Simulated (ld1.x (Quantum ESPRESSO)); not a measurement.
# Ho, PAW: a sweep of the rcutus of the p waves

One potential is built and tested. Then the rcutus of the p waves is changed, to learn what it costs or gains.

Program: ld1.x (Quantum ESPRESSO) 7.5. Reference atom: PW91, fully relativistic, spherical and spin-unpolarised. All values are calculated.

5 further runs of the same task are left out: 4 that didn't finish, 1 set aside as unsound or not needed.

## 1. The atom and the settings

The settings as typed:

```json
{"element": "holmium (Ho, Z = 67)", "type": "PAW", "frozen core": "[Kr] 4d10", "valence charge": "21", "reference configuration": "4f11 5s2 5p6 5d0 6s2 6p0", "partial waves": "5s (bound): rcut 2.25, rcutus 2.60 bohr; 6s (bound): rcut 2.25, rcutus 2.60 bohr; 5p (bound): rcut 2.20, rcutus 2.90 bohr; 6p (bound, empty): rcut 2.20, rcutus 2.90 bohr; 5d (bound, empty): rcut 2.85, rcutus 3.40 bohr; 5d channel at 0.25 Ry: rcut 2.85, rcutus 3.40 bohr; 4f (bound): rcut 1.00, rcutus 1.25 bohr; 4f channel at 0.1 Ry: rcut 1.00, rcutus 1.25 bohr", "local potential": "all-electron potential smoothed inside 1.00 bohr (lloc = -1)", "core correction": "Bessel-smoothed model core inside 0.65 bohr", "augmentation charge": "BESSEL, radius 1.05 bohr"}
```

An earlier all-electron run gives the scale for the radii.

All-electron outer shells of the reference configuration (PW91, scalar-relativistic, ld1.x):

| shell | level (eV) | outermost node (bohr) | outermost maximum (bohr) |
| --- | --- | --- | --- |
| 4p | -303.01 | 0.27 | 0.51 |
| 4d | -159.19 | 0.25 | 0.52 |
| 5s | -50.43 | 0.61 | 1.13 |
| 5p | -25.92 | 0.66 | 1.29 |
| 6s | -3.83 | 1.54 | 3.43 |
| 4f | -3.20 | – | 0.53 |
| 6p | -1.18 | 1.90 | 4.75 |
| 5d | -1.09 | 0.75 | 2.11 |

## 2. The first potential

Input file Ho.in:

```
 &input
   title='Ho', zed=67., rel=2, dft='PW91', iswitch=3,
   config='[Xe] 4f11 5d0 6s2 6p0', rel_dist='average',
   nld=7, rlderiv=3.70, eminld=-6.0, emaxld=5.0, deld=0.02
 /
 &inputp
   pseudotype=3, lpaw=.true., tm=.true., lloc=-1, rcloc=1.00,
   nlcc=.true., new_core_ps=.true., rcore=0.65,
   which_augfun='BESSEL', rmatch_augfun=1.05,
   file_pseudopw='Ho.UPF', file_wfcaegen='ae.wfc', file_wfcncgen='nc.wfc', file_beta='beta', file_chi='chi', file_wfcusgen='us.wfc'
 /
8
5S  1  0   2.00   0.00  2.25  2.60  0.0
6S  2  0   2.00   0.00  2.25  2.60  0.0
5P  2  1   6.00   0.00  2.20  2.90  0.0
6P  3  1   0.00   0.00  2.20  2.90  0.0
5D  3  2   0.00   0.00  2.85  3.40  0.0
5D  3  2   0.00   0.25  2.85  3.40  0.0
4F  4  3  11.00   0.00  1.00  1.25  0.0
4F  4  3   0.00   0.10  1.00  1.25  0.0
 &test
   configts(1)='4f11 5s2 5p6 5d0 6s2 6p0'
 /
```

On the command line:

```sh
$ ld1.x < Ho.in > Ho.out
```

What the program wrote to Ho.out (without the banner and most projector matrices):

```text
     Program LD1 v.7.5
 state nlj           4           3   3.5000000000000000       not converged
 classical turning point too close to mesh           4           3           3
 state nlj           4           3   2.5000000000000000       not converged
 state nlj           4           3   3.5000000000000000       not converged
     --------------------------- All-electron run ----------------------------

     Ho
     dirac relativistic calculation

     atomic number is 67.00
     dft =PW91   lsd =0 sic =0 latt =0  beta=0.20 tr2=1.0E-14
     Exchange-correlation= PW91
                           (   1   4   2   2   0   0   0)
     mesh =1265 r(mesh) =  99.01857 a.u. xmin = -7.00 dx = 0.01250
     1 Ry =  13.60569312 eV, c = 137.03599908

     n l j   nl                  e(Ry)          e(Ha)          e(eV)
     Spin orbit split results
     1 0 0.5 1S 1( 2.00)     -4074.9160     -2037.4580    -55442.0568
     2 0 0.5 2S 1( 2.00)      -681.2145      -340.6073     -9268.3960
     2 1 0.5 2P 1( 2.00)      -648.3482      -324.1741     -8821.2261
     2 1 1.5 2P 1( 4.00)      -585.3413      -292.6706     -7963.9738
     3 0 0.5 3S 1( 2.00)      -152.1383       -76.0691     -2069.9466
     3 1 0.5 3P 1( 2.00)      -137.7653       -68.8826     -1874.3920
     3 1 1.5 3P 1( 4.00)      -124.6056       -62.3028     -1695.3451
     4 0 0.5 4S 1( 2.00)       -30.0476       -15.0238      -408.8190
     4 1 0.5 4P 1( 2.00)       -24.3422       -12.1711      -331.1924
     4 1 1.5 4P 1( 4.00)       -21.3892       -10.6946      -291.0143
     3 2 1.5 3D 1( 4.00)       -99.9718       -49.9859     -1360.1850
     3 2 2.5 3D 1( 6.00)       -97.0967       -48.5484     -1321.0683
     5 0 0.5 5S 1( 2.00)        -3.7002        -1.8501       -50.3440
     5 1 0.5 5P 1( 2.00)        -2.1668        -1.0834       -29.4807
     5 1 1.5 5P 1( 4.00)        -1.7984        -0.8992       -24.4686
     4 2 1.5 4D 1( 4.00)       -12.0001        -6.0001      -163.2703
     4 2 2.5 4D 1( 6.00)       -11.4644        -5.7322      -155.9817
     4 3 2.5 4F 1( 4.71)        -0.2755        -0.1378        -3.7487
     4 3 3.5 4F 1( 6.29)        -0.2037        -0.1019        -2.7715
     5 2 1.5 5D 1( 0.00)        -0.0888        -0.0444        -1.2077
     5 2 2.5 5D 1( 0.00)        -0.0750        -0.0375        -1.0199
     6 0 0.5 6S 1( 2.00)        -0.2814        -0.1407        -3.8285
     6 1 0.5 6P 1( 0.00)        -0.0985        -0.0492        -1.3399
     6 1 1.5 6P 1( 0.00)        -0.0822        -0.0411        -1.1191
     Averaged results
     1 0     1S 1( 2.00)     -4074.9160     -2037.4580    -55442.0568
     2 0     2S 1( 2.00)      -681.2145      -340.6073     -9268.3960
     2 1     2P 1( 6.00)      -606.3436      -303.1718     -8249.7246
     3 0     3S 1( 2.00)      -152.1383       -76.0691     -2069.9466
     3 1     3P 1( 6.00)      -128.9921       -64.4961     -1755.0274
     4 0     4S 1( 2.00)       -30.0476       -15.0238      -408.8190
     4 1     4P 1( 6.00)       -22.3735       -11.1868      -304.4070
     3 2     3D 1(10.00)       -98.2467       -49.1234     -1336.7150
     5 0     5S 1( 2.00)        -3.7002        -1.8501       -50.3440
     5 1     5P 1( 6.00)        -1.9212        -0.9606       -26.1393
     4 2     4D 1(10.00)       -11.6787        -5.8394      -158.8972
     4 3     4F 1(11.00)        -0.2345        -0.1172        -3.1903
     5 2     5D 1( 0.00)        -0.0805        -0.0402        -1.0950
     6 0     6S 1( 2.00)        -0.2814        -0.1407        -3.8285
     6 1     6P 1( 0.00)        -0.0877        -0.0438        -1.1927

     final scf error:  2.3E-15 reached in  38 iterations

     Etot =  -25259.745056 Ry,  -12629.872528 Ha, -343676.339600 eV

     Ekin =   27798.607907 Ry,   13899.303953 Ha,  378219.328428 eV
     Encl =  -62394.777842 Ry,  -31197.388921 Ha, -848924.199798 eV
     Eh   =    9882.883992 Ry,    4941.441996 Ha,  134463.486762 eV
     Exc  =    -546.459113 Ry,    -273.229556 Ha,   -7434.954991 eV

     normalization and overlap integrals

     s(1S/1S) =  1.000000  <r> =   0.0207  <r2> =    0.0006  r(max) =   0.0132
     s(2S/2S) =  1.000000  <r> =   0.0875  <r2> =    0.0091  r(max) =   0.0749
     s(2P/2P) =  1.000000  <r> =   0.0729  <r2> =    0.0066  r(max) =   0.0569
     s(2P/2P) =  1.000000  <r> =   0.0801  <r2> =    0.0078  r(max) =   0.0621
     s(3S/3S) =  1.000000  <r> =   0.2294  <r2> =    0.0603  r(max) =   0.2113
     s(3P/3P) =  1.000000  <r> =   0.2191  <r2> =    0.0559  r(max) =   0.1985
     s(3P/3P) =  1.000000  <r> =   0.2326  <r2> =    0.0628  r(max) =   0.2113
     s(4S/4S) =  1.000000  <r> =   0.5187  <r2> =    0.3040  r(max) =   0.4821
     s(4P/4P) =  1.000000  <r> =   0.5285  <r2> =    0.3182  r(max) =   0.4881
     s(4P/4P) =  1.000000  <r> =   0.5595  <r2> =    0.3564  r(max) =   0.5131
     s(3D/3D) =  1.000000  <r> =   0.2053  <r2> =    0.0496  r(max) =   0.1687
     s(3D/3D) =  1.000000  <r> =   0.2095  <r2> =    0.0515  r(max) =   0.1708
     s(5S/5S) =  1.000000  <r> =   1.2774  <r2> =    1.8400  r(max) =   1.1420
     s(5P/5P) =  1.000000  <r> =   1.4456  <r2> =    2.3836  r(max) =   1.2465
     s(5P/5P) =  1.000000  <r> =   1.5571  <r2> =    2.7708  r(max) =   1.3268
     s(4D/4D) =  1.000000  <r> =   0.5901  <r2> =    0.4046  r(max) =   0.5196
     s(4D/4D) =  1.000000  <r> =   0.6011  <r2> =    0.4198  r(max) =   0.5261
     s(4F/4F) =  1.000000  <r> =   0.8438  <r2> =    0.9940  r(max) =   0.5196
     s(4F/4F) =  1.000000  <r> =   0.8675  <r2> =    1.0695  r(max) =   0.5261
     s(5D/5D) =  1.000000  <r> =   3.4585  <r2> =   15.6478  r(max) =   2.0551
     s(5D/5D) =  1.000000  <r> =   3.6811  <r2> =   17.7814  r(max) =   2.1604
     s(6S/6S) =  1.000000  <r> =   4.0575  <r2> =   18.8173  r(max) =   3.4308
     s(6P/6P) =  1.000000  <r> =   5.6598  <r2> =   37.1207  r(max) =   4.5168
     s(6P/6P) =  1.000000  <r> =   6.0899  <r2> =   42.8573  r(max) =   4.8686

     ------------------------ End of All-electron run ------------------------

     --------------------- Generating PAW atomic setup --------------------

      Generating local potential from pseudized AE potential:
      Matching radius rcloc =   1.0000

      Local pseudo, rcloc= 0.995 Estimated cut-off energy=    25.08 Ry

      Computing core charge for nlcc:

       r > 0.65 : true rho core
      Core charge pseudized with two Bessel functions
      Integrated core pseudo-charge :  26.61

     Fully relativistic calculation: |psi|^2

     Wfc 5S LC norm =  0.99970937 SC norm =  0.00029063 missing  0.00000000
     Speed at rcutus      0.288 a.u.,  v/c =  0.002098,  (v/c)^2 = -0.00000440

     Wfc 6S LC norm =  0.99997305 SC norm =  0.00002555 missing  0.00000139
     Speed at rcutus      0.428 a.u.,  v/c =  0.003125,  (v/c)^2 =  0.00000977

     Wfc 5P LC norm =  0.99977406 SC norm =  0.00022593 missing  0.00000001
     Speed at rcutus      0.218 a.u.,  v/c =  0.001592,  (v/c)^2 = -0.00000253

     Wfc 5P LC norm =  0.99980447 SC norm =  0.00019550 missing  0.00000004
     Speed at rcutus      0.237 a.u.,  v/c =  0.001728,  (v/c)^2 = -0.00000299

     Wfc 6P LC norm =  0.99998702 SC norm =  0.00001281 missing  0.00000016
     Speed at rcutus      0.272 a.u.,  v/c =  0.001987,  (v/c)^2 =  0.00000395

     Wfc 6P LC norm =  0.99998871 SC norm =  0.00000935 missing  0.00000193
     Speed at rcutus      0.226 a.u.,  v/c =  0.001648,  (v/c)^2 =  0.00000272

     Wfc 5D LC norm =  0.99995372 SC norm =  0.00004622 missing  0.00000006
     Speed at rcutus      0.331 a.u.,  v/c =  0.002414,  (v/c)^2 =  0.00000583

     Wfc 5D LC norm =  0.99995890 SC norm =  0.00003864 missing  0.00000245
     Speed at rcutus      0.335 a.u.,  v/c =  0.002446,  (v/c)^2 =  0.00000598

     Wfc 4F LC norm =  0.99939620 SC norm =  0.00060380 missing  0.00000000
     Speed at rcutus      1.465 a.u.,  v/c =  0.010690,  (v/c)^2 =  0.00011427

     Wfc 4F LC norm =  0.99941299 SC norm =  0.00058696 missing  0.00000005
     Speed at rcutus      1.493 a.u.,  v/c =  0.010893,  (v/c)^2 =  0.00011865
      Wfc-us  5S rcutus= 2.574  Estimated cut-off energy=     8.76 Ry
      Wfc-us  6S rcutus= 2.574  Estimated cut-off energy=    17.86 Ry
      Wfc-us  5P rcutus= 2.916  Estimated cut-off energy=    10.42 Ry
      Wfc-us  5P rcutus= 2.916  Estimated cut-off energy=    10.27 Ry
      Wfc-us  6P rcutus= 2.916  Estimated cut-off energy=    19.56 Ry
      Wfc-us  6P rcutus= 2.916  Estimated cut-off energy=    19.30 Ry
      Wfc-us  5D rcutus= 3.388  Estimated cut-off energy=     9.90 Ry
      Wfc-us  5D rcutus= 3.388  Estimated cut-off energy=     9.86 Ry
      Wfc-us  5D rcutus= 3.388  Estimated cut-off energy=    12.58 Ry
      Wfc-us  5D rcutus= 3.388  Estimated cut-off energy=    12.03 Ry
      Wfc-us  4F rcutus= 1.246  Estimated cut-off energy=   102.08 Ry
      Wfc-us  4F rcutus= 1.246  Estimated cut-off energy=   101.96 Ry
      Wfc-us  4F rcutus= 1.246  Estimated cut-off energy=   106.39 Ry
      Wfc-us  4F rcutus= 1.246  Estimated cut-off energy=   105.13 Ry

     Required augmentation: BESSEL   radius:    1.050000
     Suggested rho cutoff for augmentation: 137.72 Ry

     Estimated PAW energy = -835.561334 Ryd

     The PAW screened D coefficients
     6.42893     9.35067     0.00000     0.00000     0.00000     0.00000
     0.00000     0.00000     0.00000     0.00000     0.00000     0.00000
     0.00000     0.00000
     9.35067     9.80829     0.00000     0.00000     0.00000     0.00000
     0.00000     0.00000     0.00000     0.00000     0.00000     0.00000
     0.00000     0.00000
     0.00000     0.00000    -0.78440     0.00000     1.67021     0.00000
     0.00000     0.00000     0.00000     0.00000     0.00000     0.00000
     0.00000     0.00000
     0.00000     0.00000     0.00000    -0.10676     0.00000     1.49200
     0.00000     0.00000     0.00000     0.00000     0.00000     0.00000
     0.00000     0.00000
     0.00000     0.00000     1.67021     0.00000     2.32713     0.00000
     0.00000     0.00000     0.00000     0.00000     0.00000     0.00000
     0.00000     0.00000
     0.00000     0.00000     0.00000     1.49200     0.00000     1.56680
     0.00000     0.00000     0.00000     0.00000     0.00000     0.00000
     0.00000     0.00000
     0.00000     0.00000     0.00000     0.00000     0.00000     0.00000
    -0.02332     0.00000     0.01031     0.00000     0.00000     0.00000
     0.00000     0.00000
     0.00000     0.00000     0.00000     0.00000     0.00000     0.00000
     0.00000    -0.01061     0.00000     0.01403     0.00000     0.00000
     0.00000     0.00000
     0.00000     0.00000     0.00000     0.00000     0.00000     0.00000
     0.01031     0.00000     0.03144     0.00000     0.00000     0.00000
     0.00000     0.00000
     0.00000     0.00000     0.00000     0.00000     0.00000     0.00000
     0.00000     0.01403     0.00000     0.03167     0.00000     0.00000
     0.00000     0.00000
     0.00000     0.00000     0.00000     0.00000     0.00000     0.00000
     0.00000     0.00000     0.00000     0.00000    -1.96172     0.00000
    -1.02834     0.00000
     0.00000     0.00000     0.00000     0.00000     0.00000     0.00000
     0.00000     0.00000     0.00000     0.00000     0.00000    -1.89716
     0.00000    -1.00927
     0.00000     0.00000     0.00000     0.00000     0.00000     0.00000
     0.00000     0.00000     0.00000     0.00000    -1.02834     0.00000
    -0.53493     0.00000
     0.00000     0.00000     0.00000     0.00000     0.00000     0.00000
     0.00000     0.00000     0.00000     0.00000     0.00000    -1.00927
     0.00000    -0.53419

     The PAW descreened D coefficients (US)
    15.45571    -7.26381     0.00000     0.00000     0.00000     0.00000
     0.00000     0.00000     0.00000     0.00000     0.00000     0.00000
     0.00000     0.00000
    -7.26381    -8.08349     0.00000     0.00000     0.00000     0.00000
     0.00000     0.00000     0.00000     0.00000     0.00000     0.00000
     0.00000     0.00000
     0.00000     0.00000    28.10410     0.00000    -8.35955     0.00000
     0.00000     0.00000     0.00000     0.00000     0.00000     0.00000
     0.00000     0.00000
     0.00000     0.00000     0.00000    22.76558     0.00000    -7.00046
     0.00000     0.00000     0.00000     0.00000     0.00000     0.00000
     0.00000     0.00000
     0.00000     0.00000    -8.35955     0.00000   -13.41281     0.00000
     0.00000     0.00000     0.00000     0.00000     0.00000     0.00000
     0.00000     0.00000
     0.00000     0.00000     0.00000    -7.00046     0.00000    -9.12481
     0.00000     0.00000     0.00000     0.00000     0.00000     0.00000
     0.00000     0.00000
     0.00000     0.00000     0.00000     0.00000     0.00000     0.00000
     8.96132     0.00000     7.07670     0.00000     0.00000     0.00000
     0.00000     0.00000
     0.00000     0.00000     0.00000     0.00000     0.00000     0.00000
     0.00000     7.59429     0.00000     6.30929     0.00000     0.00000
     0.00000     0.00000
     0.00000     0.00000     0.00000     0.00000     0.00000     0.00000
     7.07670     0.00000     5.60229     0.00000     0.00000     0.00000
     0.00000     0.00000
     0.00000     0.00000     0.00000     0.00000     0.00000     0.00000
     0.00000     6.30929     0.00000     5.24063     0.00000     0.00000
     0.00000     0.00000
     0.00000     0.00000     0.00000     0.00000     0.00000     0.00000
     0.00000     0.00000     0.00000     0.00000    19.86000     0.00000
    11.27537     0.00000
     0.00000     0.00000     0.00000     0.00000     0.00000     0.00000
     0.00000     0.00000     0.00000     0.00000     0.00000    19.36160
     0.00000    10.99204
     0.00000     0.00000     0.00000     0.00000     0.00000     0.00000
     0.00000     0.00000     0.00000     0.00000    11.27537     0.00000
     6.41410     0.00000
     0.00000     0.00000     0.00000     0.00000     0.00000     0.00000
     0.00000     0.00000     0.00000     0.00000     0.00000    10.99204
     0.00000     6.24424

     ------------------- End of pseudopotential generation -------------------

 state nlj           4           3   3.5000000000000000       not converged
 classical turning point too close to mesh           4           3           3
 state nlj           4           3   2.5000000000000000       not converged
 state nlj           4           3   3.5000000000000000       not converged
     [... the all-electron block is printed once more ...]


     Computing logarithmic derivative in   3.72131
     Computing logarithmic derivative in   3.72131
     Computing the partial wave expansion
     R is outside the sphere for l=    0 j= 0.50
     R is outside the sphere for l=    0 j= 0.50
     R is outside the sphere for l=    1 j= 0.50
     R is outside the sphere for l=    1 j= 0.50
     R is outside the sphere for l=    1 j= 1.50
     R is outside the sphere for l=    1 j= 1.50
     R is outside the sphere for l=    2 j= 1.50
     R is outside the sphere for l=    2 j= 1.50
     R is outside the sphere for l=    2 j= 2.50
     R is outside the sphere for l=    2 j= 2.50
     R is outside the sphere for l=    3 j= 2.50
     R is outside the sphere for l=    3 j= 2.50
     R is outside the sphere for l=    3 j= 3.50
     R is outside the sphere for l=    3 j= 3.50

     ---------------------- Testing the pseudopotential ----------------------

     Ho
     dirac relativistic calculation

     atomic number is 67.00   valence charge is 21.00
     dft = SLA  PW   GGX  GGC   lsd =0 sic =0 latt =0  beta=0.20 tr2=1.0E-14
     mesh =1265 r(mesh) =  99.01857 xmin = -7.00 dx = 0.01250

     n l  j  nl             e AE (Ry)       e PS (Ry)    De AE-PS (Ry)
     4 3 2.5 4F   1( 4.71)       -0.27553       -0.27551       -0.00002
     4 3 3.5 4F   1( 6.29)       -0.20370       -0.20371        0.00001
     1 0 0.5 5S   1( 2.00)       -3.70022       -3.70022        0.00000
     2 1 0.5 5P   1( 2.00)       -2.16679       -2.16679       -0.00000
     2 1 1.5 5P   1( 4.00)       -1.79841       -1.79841       -0.00000
     3 2 1.5 5D   1( 0.00)       -0.08877       -0.08876       -0.00000
     3 2 2.5 5D   1( 0.00)       -0.07496       -0.07496       -0.00000
     2 0 0.5 6S   1( 2.00)       -0.28139       -0.28139        0.00000
     3 1 0.5 6P   1( 0.00)       -0.09848       -0.09848       -0.00000
     3 1 1.5 6P   1( 0.00)       -0.08225       -0.08225        0.00000

     eps = 8.3E-15  iter =  6

     Etot =  -25259.745056 Ry,  -12629.872528 Ha, -343676.339600 eV
     Etotps =  -835.561308 Ry,    -417.780654 Ha,  -11368.390748 eV

     Ekin =     640.893019 Ry,     320.446509 Ha,    8719.793737 eV
     Encl =   -1256.437683 Ry,    -628.218841 Ha,  -17094.705537 eV
     Ehrt =     326.442476 Ry,     163.221238 Ha,    4441.476157 eV
     Ecxc =    -546.459121 Ry,    -273.229561 Ha,   -7434.955105 eV
     (Ecc =    -106.735315 Ry,     -53.367658 Ha,   -1452.207948 eV)

     ---------------------- End of pseudopotential test ----------------------
```

Wall time 4.2 s (1 thread, shared host). This counts the later configuration tests of the new file too.

(Part 1 of 3 ends here.)
